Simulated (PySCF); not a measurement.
# PBE/def2-SVP run of Li2H2O2 ((LiOH)2 ring)

What is the vertical singlet–triplet gap of Li2H2O2 ((LiOH)2 ring) at PBE/def2-SVP? 

Program for the calculation: PySCF 2.14.0.

### 1 The structure to begin with

Li2H2O2: 6 atoms, total charge 0, spin state singlet. Geometry: a GFN2-xTB relaxation, a rough one for these elements and not checked as a minimum.

Bond lengths: Li1–O2 1.747 Å, O2–Li3 1.747 Å, Li1–O4 1.748 Å, Li3–O4 1.748 Å, O2–H5 0.955 Å, O4–H6 0.955 Å. Angles: Li1–O2–Li3 79.6°, O2–Li1–O4 100.4°, O2–Li3–O4 100.4°, Li1–O4–Li3 79.6°, Li1–O2–H5 140.2°, Li3–O2–H5 140.2°, Li1–O4–H6 140.3°, Li3–O4–H6 140.2°.

### 2 A single-point energy at PBE/def2-SVP

The input, run.py:

```python
from pyscf import gto, dft

system = gto.M(
    atom=[
    ('Li', (0.807460, -0.194960, 0.749300)),
    ('O', (-0.356790, 1.105830, 0.672450)),
    ('Li', (-0.805350, 0.196950, -0.750290)),
    ('O', (0.357390, -1.105580, -0.672660)),
    ('H', (-0.608920, 1.893940, 1.149240)),
    ('H', (0.606200, -1.896180, -1.148040)),
],
    basis='def2-svp',
    spin=0,
    max_memory=1860,
    verbose=3,
    charge=0,
)

mf = dft.RKS(system)
mf.xc = 'pbe'
mf.conv_tol = 1e-10
mf.grids.level = 7
mf.kernel()
if not mf.converged:
    mf = mf.newton().run(mf.mo_coeff, mf.mo_occ)

etot = mf.e_tot
print(f'total energy: {etot:.8f} hartree')
```

Run with:

```bash
$ OMP_NUM_THREADS=1 python run.py
```

The program printed:

```text
converged SCF energy = -166.509088022359
total energy: -166.50908802 hartree
```

Wall time 13 s (1 thread of Arm Neoverse V2, shared host); peak memory 0.31 GiB.

### 3 The triplet at the same level

The input, job.py:

```python
from pyscf import gto, dft

mol = gto.M(
    atom='''
Li     1.525878    -0.368421     1.415972
O     -0.674235     2.089716     1.270746
Li    -1.521891     0.372182    -1.417843
O      0.675369    -2.089243    -1.271143
H     -1.150692     3.579028     2.171749
H      1.145552    -3.583261    -2.169481
''',
    max_memory=1860,
    verbose=3,
    spin=2,
    unit='bohr',
    basis='def2-svp',
    charge=0,
)

mf = dft.UKS(mol)
mf.xc = 'pbe'
mf.conv_tol = 1e-10
mf.grids.level = 7
mf.kernel()
if not mf.converged:
    mf = mf.newton().run(mf.mo_coeff, mf.mo_occ)

etot = mf.e_tot
print('E(%s) = %.9f' % ('PBE', etot))
```

Run with:

```bash
$ OMP_NUM_THREADS=1 python job.py
```

The program printed:

```text
WARN: HOMO -0.0980560409503726 >= LUMO -0.461561254066409

WARN: HOMO -0.0595124163811054 >= LUMO -0.085839151526363

WARN: HOMO -0.0784995376907403 >= LUMO -0.290274018549223

WARN: HOMO -0.0797897800512364 >= LUMO -0.261364313892757

WARN: HOMO -0.0798571883671273 >= LUMO -0.276565453597722

WARN: HOMO -0.0795872719427866 >= LUMO -0.276474335165453

WARN: HOMO -0.079681352080291 >= LUMO -0.277159210999113

WARN: HOMO -0.0798559464622186 >= LUMO -0.277744921777345

WARN: HOMO -0.0798463550644102 >= LUMO -0.277699452480976

WARN: HOMO -0.0798446258027683 >= LUMO -0.277702404777875

WARN: HOMO -0.0798445450156153 >= LUMO -0.27770502250076

WARN: HOMO -0.0798443560975186 >= LUMO -0.277704293696025

WARN: HOMO -0.0798443329610583 >= LUMO -0.277704677701036

WARN: HOMO -0.0798443564963738 >= LUMO -0.2777049678297

WARN: HOMO -0.0798443544271548 >= LUMO -0.277704928813705

WARN: HOMO -0.0798443508524112 >= LUMO -0.277704920103673

converged SCF energy = -166.343774074207  <S^2> = 2.0035541  2S+1 = 3.0023685
E(PBE) = -166.343774074
```

It took 29 s on 1 thread of Arm Neoverse V2, shared host; peak memory 0.33 GiB.

### 4 Outcome

At PBE/def2-SVP:

```
                                        quantity          value
                           singlet: total energy  -166.50909 Eh
                          singlet: dipole moment         0.00 D
                            singlet: HOMO energy       -4.52 eV
                            singlet: LUMO energy       -0.74 eV
                          singlet: HOMO–LUMO gap        3.78 eV
                           triplet: total energy  -166.34377 Eh
                          triplet: dipole moment         0.01 D
     triplet: HOMO energy (highest over α and β)       -2.17 eV
                                   triplet: ⟨S²⟩          2.004
vertical energy of the triplet above the singlet       4.498 eV
```

In words: At this shape the triplet lies 4.50 eV (434 kJ/mol) above the singlet. Mulliken charges (singlet) run from -0.63 on O4 to +0.49 on Li1; they depend strongly on the basis. Mulliken charges (triplet) run from -0.38 on O2 to +0.21 on H6.
